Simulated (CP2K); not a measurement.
**CH8Al2Si (SMILES [CH3][Al]([AlH2])[SiH3]) at AM1**

Aim: the energy difference between two shapes of CH8Al2Si at AM1, from 2 runs. 

The calculation is run with CP2K 2026.2.

### 1 The molecule

The species is CH8Al2Si (12 atoms), meant as a singlet with charge 0. As SMILES, `[CH3][Al]([AlH2])[SiH3]`. The shape comes from GFN2-xTB, which is rough for such elements, and wasn't checked as a minimum.

Bond lengths: C1–Al2 2.005 Å, Al2–Al3 2.519 Å, Al2–Si4 2.465 Å, C1–H5 1.102 Å, C1–H6 1.100 Å, C1–H7 1.101 Å, Al3–H8 1.613 Å, Al3–H9 1.606 Å, Si4–H10 1.495 Å, Si4–H11 1.477 Å, Si4–H12 1.479 Å. Some angles: C1–Al2–Al3 144.4°, C1–Al2–Si4 116.5°, Al3–Al2–Si4 99.1°, Al2–C1–H5 111.9°, Al2–C1–H6 115.7°, Al2–C1–H7 111.1°, Al2–Al3–H8 93.3°, Al2–Al3–H9 151.3°, Al2–Si4–H10 102.8°, Al2–Si4–H11 123.0°.

### 2 The energy at AM1

The input, molecule.pdb:

```
HETATM    1 C    MOL A   1      -1.030   2.087  -0.262  1.00  0.00           C
HETATM    2 Al   MOL A   1      -0.298   0.335   0.381  1.00  0.00          AL
HETATM    3 Al   MOL A   1      -0.047  -1.167   2.388  1.00  0.00          AL
HETATM    4 Si   MOL A   1       0.891  -1.039  -1.284  1.00  0.00          SI
HETATM    5 H    MOL A   1      -1.825   1.950  -1.013  1.00  0.00           H
HETATM    6 H    MOL A   1      -1.455   2.740   0.514  1.00  0.00           H
HETATM    7 H    MOL A   1      -0.252   2.679  -0.769  1.00  0.00           H
HETATM    8 H    MOL A   1       0.721  -2.312   1.550  1.00  0.00           H
HETATM    9 H    MOL A   1      -0.260  -1.479   3.949  1.00  0.00           H
HETATM   10 H    MOL A   1       0.855  -0.182  -2.508  1.00  0.00           H
HETATM   11 H    MOL A   1       0.358  -2.316  -1.801  1.00  0.00           H
HETATM   12 H    MOL A   1       2.341  -1.296  -1.145  1.00  0.00           H
END
```

The input, calc.inp:

```
&GLOBAL
  PROJECT calc
  RUN_TYPE ENERGY
  PRINT_LEVEL MEDIUM
&END GLOBAL

&FORCE_EVAL
  METHOD Quickstep
  &DFT
    CHARGE 0
    MULTIPLICITY 1
    &QS
      METHOD AM1
      EPS_DEFAULT 1.0E-10
      &SE
        &COULOMB
          CUTOFF [angstrom] 50
          RC_RANGE [angstrom] 0
        &END COULOMB
        &EXCHANGE
          CUTOFF [angstrom] 50
          RC_RANGE [angstrom] 0
        &END EXCHANGE
      &END SE
    &END QS
    ! no periodic images
    &POISSON
      PERIODIC NONE
      POISSON_SOLVER ANALYTIC
    &END POISSON
    ! self-consistent field
    &SCF
      SCF_GUESS ATOMIC
      EPS_SCF 1.0E-06
      MAX_SCF 100
      ADDED_MOS 2
      &DIAGONALIZATION
        ALGORITHM STANDARD
      &END DIAGONALIZATION
      &MIXING
        METHOD DIRECT_P_MIXING
        ALPHA 0.4
      &END MIXING
    &END SCF
    &PRINT
      &MOMENTS
        PERIODIC F
        REFERENCE COM
        MAX_MOMENT 1
      &END MOMENTS
      &MO ON
        ENERGIES T
        OCCUPATION_NUMBERS T
        NDIGITS 6
        &EACH
          QS_SCF 0
        &END EACH
        ADD_LAST NUMERIC
      &END MO
      &HIRSHFELD OFF
      &END HIRSHFELD
    &END PRINT
  &END DFT
  ! structure
  &SUBSYS
    ! box in angstrom
    &CELL
      ABC [angstrom] 16.2 17.1 18.5
      PERIODIC NONE
    &END CELL
    &TOPOLOGY
      COORD_FILE_NAME molecule.pdb
      COORD_FILE_FORMAT PDB
      CONN_FILE_FORMAT OFF
      &CENTER_COORDINATES
      &END CENTER_COORDINATES
    &END TOPOLOGY
  &END SUBSYS
&END FORCE_EVAL
```

The run is started by

```bash
$ OMP_NUM_THREADS=1 cp2k.psmp calc.inp > calc.out
```

The program printed:

```text
CP2K| version string:                                       CP2K version 2026.2
[...]
 GLOBAL| Method name                                                        CP2K
[...]
 GLOBAL| Run type                                                         ENERGY
[...]
                             - Atoms:                                         12
[...]
                             - Spherical basis functions:                     24
[...]
 Number of electrons:                                                         22
[...]
     1 P_Mix/Diag. 0.40E+00    0.0     0.83392009       -10.5218282572 -1.05E+01
[...]
    20 DIIS/Diag.  0.40E-07    0.0     0.00000019       -15.3841687092 -4.12E-13
  *** SCF run converged in    20 steps ***
  Core-core repulsion energy [eV]:                            948.67703521211195
  Core Hamiltonian energy [eV]:                              -586.90410592291323
  Two-electron integral energy [eV]:                        -1560.79489869707504
  Electronic energy [eV]:                                   -1367.30155527145075
  Total energy [eV]:                                         -418.62452005933875
  Atomic reference energy [eV]:                               420.91018385879391
  Heat of formation [kcal/mol]:                                52.70866355107341
[...]
 SE_DIPOLE| Moment [Debye]          0.71713995      -0.93264553      -0.62556702
 SE_DIPOLE| Derivative [a.u.]       0.00000000       0.00000000       0.00000000
 ENERGY| Total FORCE_EVAL ( QS ) energy [hartree]            -15.384168709173370
[...]
```

Run time: 0.22 s. Hardware: 1 thread of Arm Neoverse V2, shared host.

### 3 The distorted shape

The input, molecule.pdb:

```
HETATM    1 C    MOL A   1      -0.872   2.179  -0.064  1.00  0.00           C
HETATM    2 Al   MOL A   1      -0.225   0.379   0.411  1.00  0.00          AL
HETATM    3 Al   MOL A   1      -0.044  -1.157   2.361  1.00  0.00          AL
HETATM    4 Si   MOL A   1       0.955  -1.100  -1.272  1.00  0.00          SI
HETATM    5 H    MOL A   1      -1.868   1.878  -1.087  1.00  0.00           H
HETATM    6 H    MOL A   1      -1.534   2.649   0.490  1.00  0.00           H
HETATM    7 H    MOL A   1      -0.259   2.793  -0.802  1.00  0.00           H
HETATM    8 H    MOL A   1       0.676  -2.266   1.469  1.00  0.00           H
HETATM    9 H    MOL A   1      -0.196  -1.432   3.932  1.00  0.00           H
HETATM   10 H    MOL A   1       0.970  -0.251  -2.559  1.00  0.00           H
HETATM   11 H    MOL A   1       0.359  -2.233  -1.686  1.00  0.00           H
HETATM   12 H    MOL A   1       2.350  -1.278  -1.156  1.00  0.00           H
END
```

The input, gas.inp:

```
&GLOBAL
   PROJECT gas
   RUN_TYPE ENERGY
   PRINT_LEVEL MEDIUM
&END GLOBAL

&FORCE_EVAL
   METHOD QS
   &DFT
      &QS
         METHOD AM1
         EPS_DEFAULT 1.0E-10
         &SE
            &COULOMB
               CUTOFF [angstrom] 50
               RC_RANGE [angstrom] 0
            &END COULOMB
            &EXCHANGE
               CUTOFF [angstrom] 50
               RC_RANGE [angstrom] 0
            &END EXCHANGE
         &END SE
      &END QS
      &POISSON
         PERIODIC NONE
         POISSON_SOLVER ANALYTIC
      &END POISSON
      &SCF
         SCF_GUESS ATOMIC
         EPS_SCF 1.0E-06
         MAX_SCF 100
         ADDED_MOS 2
         &DIAGONALIZATION
            ALGORITHM STANDARD
         &END DIAGONALIZATION
         &MIXING
            METHOD DIRECT_P_MIXING
            ALPHA 0.4
         &END MIXING
      &END SCF
      &PRINT
         &MOMENTS
            PERIODIC F
            REFERENCE COM
            MAX_MOMENT 1
         &END MOMENTS
         &MO ON
            ENERGIES T
            OCCUPATION_NUMBERS T
            NDIGITS 6
            &EACH
               QS_SCF 0
            &END EACH
            ADD_LAST NUMERIC
         &END MO
         &HIRSHFELD OFF
         &END HIRSHFELD
      &END PRINT
   &END DFT
   &SUBSYS
      &CELL
         ABC 16.2 17.1 18.5
         PERIODIC NONE
      &END CELL
      &TOPOLOGY
         COORD_FILE_NAME molecule.pdb
         COORD_FILE_FORMAT PDB
         CONN_FILE_FORMAT OFF
         &CENTER_COORDINATES
         &END CENTER_COORDINATES
      &END TOPOLOGY
   &END SUBSYS
&END FORCE_EVAL
```

The run is started by

```bash
$ OMP_NUM_THREADS=1 cp2k.psmp -i gas.inp -o gas.out
```

The program printed:

```text
CP2K| version string:                                       CP2K version 2026.2
[...]
 GLOBAL| Method name                                                        CP2K
[...]
 GLOBAL| Run type                                                         ENERGY
[...]
                             - Atoms:                                         12
[...]
                             - Spherical basis functions:                     24
[...]
 Number of electrons:                                                         22
[...]
     1 P_Mix/Diag. 0.40E+00    0.0     0.82516072       -10.5328434378 -1.05E+01
[...]
    19 DIIS/Diag.  0.18E-06    0.0     0.00000054       -15.3205302505 -3.16E-12
  *** SCF run converged in    19 steps ***
  Core-core repulsion energy [eV]:                            945.54451215004474
  Core Hamiltonian energy [eV]:                              -583.40443878302688
  Two-electron integral energy [eV]:                        -1558.06580579651632
  Electronic energy [eV]:                                   -1362.43734168128503
  Total energy [eV]:                                         -416.89282953124030
  Atomic reference energy [eV]:                               420.91018385879391
  Heat of formation [kcal/mol]:                                92.64239896827576
[...]
 SE_DIPOLE| Moment [Debye]          1.00174612      -0.86623348      -0.37374547
 SE_DIPOLE| Derivative [a.u.]       0.00000000       0.00000000       0.00000000
 ENERGY| Total FORCE_EVAL ( QS ) energy [hartree]            -15.320530250459658
[...]
```

It took 0.2 s on 1 thread of Arm Neoverse V2, shared host.

### 4 What came out

At AM1:

| quantity | value |
| --- | --- |
| first shape: total energy | -15.38417 Eh |
| first shape: dipole moment | 1.33 D |
| first shape: HOMO energy | -8.75 eV |
| first shape: LUMO energy | -1.93 eV |
| first shape: HOMO–LUMO gap | 6.82 eV |
| first shape: heat of formation | 52.7 kcal/mol |
| distorted shape: total energy | -15.32053 Eh |
| distorted shape: dipole moment | 1.38 D |
| distorted shape: HOMO energy | -8.65 eV |
| distorted shape: LUMO energy | -1.89 eV |
| distorted shape: HOMO–LUMO gap | 6.75 eV |
| distorted shape: heat of formation | 92.6 kcal/mol |
| energy change with the atoms displaced | 1.732 eV |

In words: With the atoms displaced the energy rises by 1.73 eV (167 kJ/mol). The first shape isn't relaxed at this level, so the change isn't measured from a minimum.
